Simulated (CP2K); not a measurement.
**AM1 run of BCl2F (dichlorofluoroborane)**

What is the vertical ionisation energy of BCl2F (dichlorofluoroborane) at AM1? 

Program for the calculation: CP2K 2026.2.

12 further runs of the same task are left out: 6 that didn't finish, 6 set aside as unsound or not needed.

### 1 The molecule

BCl2F: 4 atoms, total charge 0, spin state singlet. As SMILES, `FB(Cl)Cl`. The coordinates come from a PBE0-D4/def2-TZVP relaxation.

Bond lengths: F1–B2 1.310 Å, B2–Cl3 1.739 Å, B2–Cl4 1.739 Å. Angles: F1–B2–Cl3 119.3°, F1–B2–Cl4 119.3°, Cl3–B2–Cl4 121.5°.

### 2 The energy at AM1

mol.inp

```
&GLOBAL
  PROJECT mol
  RUN_TYPE ENERGY
  PRINT_LEVEL MEDIUM
&END GLOBAL

&FORCE_EVAL
  METHOD Quickstep
  &DFT
    &QS
      METHOD AM1
      EPS_DEFAULT 1.0E-10
      &SE
        &COULOMB
          CUTOFF [angstrom] 50
          RC_RANGE [angstrom] 0
        &END COULOMB
        &EXCHANGE
          CUTOFF [angstrom] 50
          RC_RANGE [angstrom] 0
        &END EXCHANGE
      &END SE
    &END QS
    ! cluster boundary conditions
    &POISSON
      PERIODIC NONE
      POISSON_SOLVER ANALYTIC
    &END POISSON
    ! self-consistent field
    &SCF
      SCF_GUESS ATOMIC
      EPS_SCF 1.0E-06
      MAX_SCF 100
      &DIAGONALIZATION
        ALGORITHM STANDARD
      &END DIAGONALIZATION
      &MIXING
        METHOD DIRECT_P_MIXING
        ALPHA 0.4
      &END MIXING
    &END SCF
    ! extra output
    &PRINT
      &MOMENTS
        PERIODIC F
        REFERENCE COM
        MAX_MOMENT 1
      &END MOMENTS
      &MO ON
        ENERGIES T
        OCCUPATION_NUMBERS T
        NDIGITS 6
        &EACH
          QS_SCF 0
        &END EACH
        ADD_LAST NUMERIC
      &END MO
      &HIRSHFELD OFF
      &END HIRSHFELD
    &END PRINT
  &END DFT
  &SUBSYS
    &CELL
      ABC 11 10 9.4
      PERIODIC NONE
    &END CELL
    &COORD
      F      0.114370    -1.165320    -0.781190
      B      0.007910    -0.080610    -0.054040
      Cl    -1.549540     0.373780     0.571420
      Cl     1.427260     0.872140     0.263810
    &END COORD
    &TOPOLOGY
      &CENTER_COORDINATES
      &END CENTER_COORDINATES
    &END TOPOLOGY
  &END SUBSYS
&END FORCE_EVAL
```

Command:

```sh
OMP_NUM_THREADS=1 cp2k.psmp -i mol.inp > mol.out 2>&1
```

Standard output:

```text
CP2K| version string:                                       CP2K version 2026.2
[...]
 GLOBAL| Method name                                                        CP2K
[...]
 GLOBAL| Run type                                                         ENERGY
[...]
                             - Atoms:                                          4
[...]
                             - Spherical basis functions:                     16
[...]
 Number of electrons:                                                         24
[...]
     1 P_Mix/Diag. 0.40E+00    0.0     0.52757789       -44.7647376396 -4.48E+01
[...]
    16 DIIS/Diag.  0.81E-07    0.0     0.00000016       -47.9969057461 -2.30E-11
  *** SCF run converged in    16 steps ***
  Core-core repulsion energy [eV]:                           1213.32427007005094
  Core Hamiltonian energy [eV]:                             -2151.85874425170869
  Two-electron integral energy [eV]:                         -735.05550400740947
  Electronic energy [eV]:                                   -2519.38649625541393
  Total energy [eV]:                                        -1306.06222618536276
  Atomic reference energy [eV]:                              1299.62261690783498
  Heat of formation [kcal/mol]:                              -148.50092952886644
[...]
 SE_DIPOLE| Moment [Debye]         -0.02055033       0.20943400       0.14040887
 SE_DIPOLE| Derivative [a.u.]       0.00000000       0.00000000       0.00000000
 ENERGY| Total FORCE_EVAL ( QS ) energy [hartree]            -47.996905746147149
[...]
```

Wall time 0.2 s (1 thread of Arm Neoverse V2, shared host).

### 3 The doublet cation

gas.inp

```
&FORCE_EVAL
   METHOD QUICKSTEP
   &DFT
      CHARGE 1
      MULTIPLICITY 2
      UNRESTRICTED_KOHN_SHAM T
      &QS
         METHOD AM1
         EPS_DEFAULT 1.0E-10
         &SE
            &COULOMB
               CUTOFF [angstrom] 50
               RC_RANGE [angstrom] 0
            &END COULOMB
            &EXCHANGE
               CUTOFF [angstrom] 50
               RC_RANGE [angstrom] 0
            &END EXCHANGE
         &END SE
      &END QS
      &POISSON
         PERIODIC NONE
         POISSON_SOLVER ANALYTIC
      &END POISSON
      &SCF
         SCF_GUESS ATOMIC
         EPS_SCF 1.0E-06
         MAX_SCF 100
         &DIAGONALIZATION
            ALGORITHM STANDARD
         &END DIAGONALIZATION
         &MIXING
            METHOD DIRECT_P_MIXING
            ALPHA 0.4
         &END MIXING
      &END SCF
      &PRINT
         &MOMENTS
            PERIODIC F
            REFERENCE COM
            MAX_MOMENT 1
         &END MOMENTS
         &MO ON
            ENERGIES T
            OCCUPATION_NUMBERS T
            NDIGITS 6
            &EACH
               QS_SCF 0
            &END EACH
            ADD_LAST NUMERIC
         &END MO
         &HIRSHFELD OFF
         &END HIRSHFELD
      &END PRINT
   &END DFT
   &SUBSYS
      &CELL
         ABC 11 10 9.4
         PERIODIC NONE
      &END CELL
      &COORD
         F      0.114370    -1.165320    -0.781190
         B      0.007910    -0.080610    -0.054040
         Cl    -1.549540     0.373780     0.571420
         Cl     1.427260     0.872140     0.263810
      &END COORD
      &TOPOLOGY
         &CENTER_COORDINATES
         &END CENTER_COORDINATES
      &END TOPOLOGY
   &END SUBSYS
&END FORCE_EVAL
&GLOBAL
   PROJECT_NAME gas
   RUN_TYPE ENERGY
   PRINT_LEVEL MEDIUM
&END GLOBAL
```

Command:

```sh
OMP_NUM_THREADS=1 cp2k.psmp -i gas.inp -o gas.out
```

Standard output:

```text
CP2K| version string:                                       CP2K version 2026.2
[...]
 GLOBAL| Method name                                                        CP2K
[...]
 GLOBAL| Run type                                                         ENERGY
[...]
                             - Atoms:                                          4
[...]
                             - Spherical basis functions:                     16
[...]
 Number of electrons:                                                         12
[...]
     1 P_Mix/Diag. 0.40E+00    0.0     0.31184628       -44.0513615114 -4.41E+01
[...]
    20 DIIS/Diag.  0.61E-06    0.0     0.00000083       -47.5482320216 -1.51E-11
  *** SCF run converged in    20 steps ***
  Core-core repulsion energy [eV]:                           1213.32427007005094
  Core Hamiltonian energy [eV]:                             -2071.63732394865838
  Two-electron integral energy [eV]:                         -871.08027872439288
  Electronic energy [eV]:                                   -2507.17746331085482
  Total energy [eV]:                                        -1293.85319324080388
  Atomic reference energy [eV]:                              1299.62261690783498
  Heat of formation [kcal/mol]:                               133.04608097727882
[...]
 SE_DIPOLE| Moment [Debye]          0.10680060      -1.08674141      -0.72853613
 SE_DIPOLE| Derivative [a.u.]       0.00000000       0.00000000       0.00000000
 ENERGY| Total FORCE_EVAL ( QS ) energy [hartree]            -47.548232021616336
[...]
```

It took 0.22 s on 1 thread of Arm Neoverse V2, shared host.

### 4 What came out

Level: AM1.

| quantity | value |
| --- | --- |
| singlet BCl2F: total energy | -47.99691 Eh |
| singlet BCl2F: dipole moment | 0.25 D |
| singlet BCl2F: HOMO energy | -12.38 eV |
| singlet BCl2F: heat of formation | -148.5 kcal/mol |
| doublet cation: total energy | -47.54823 Eh |
| doublet cation: HOMO energy (highest over α and β) | -17.98 eV |
| doublet cation: heat of formation | 133.0 kcal/mol |
| vertical ionisation energy (to the doublet cation) | 12.209 eV |

In words: The vertical ionisation energy comes to 12.21 eV (282 kcal/mol).
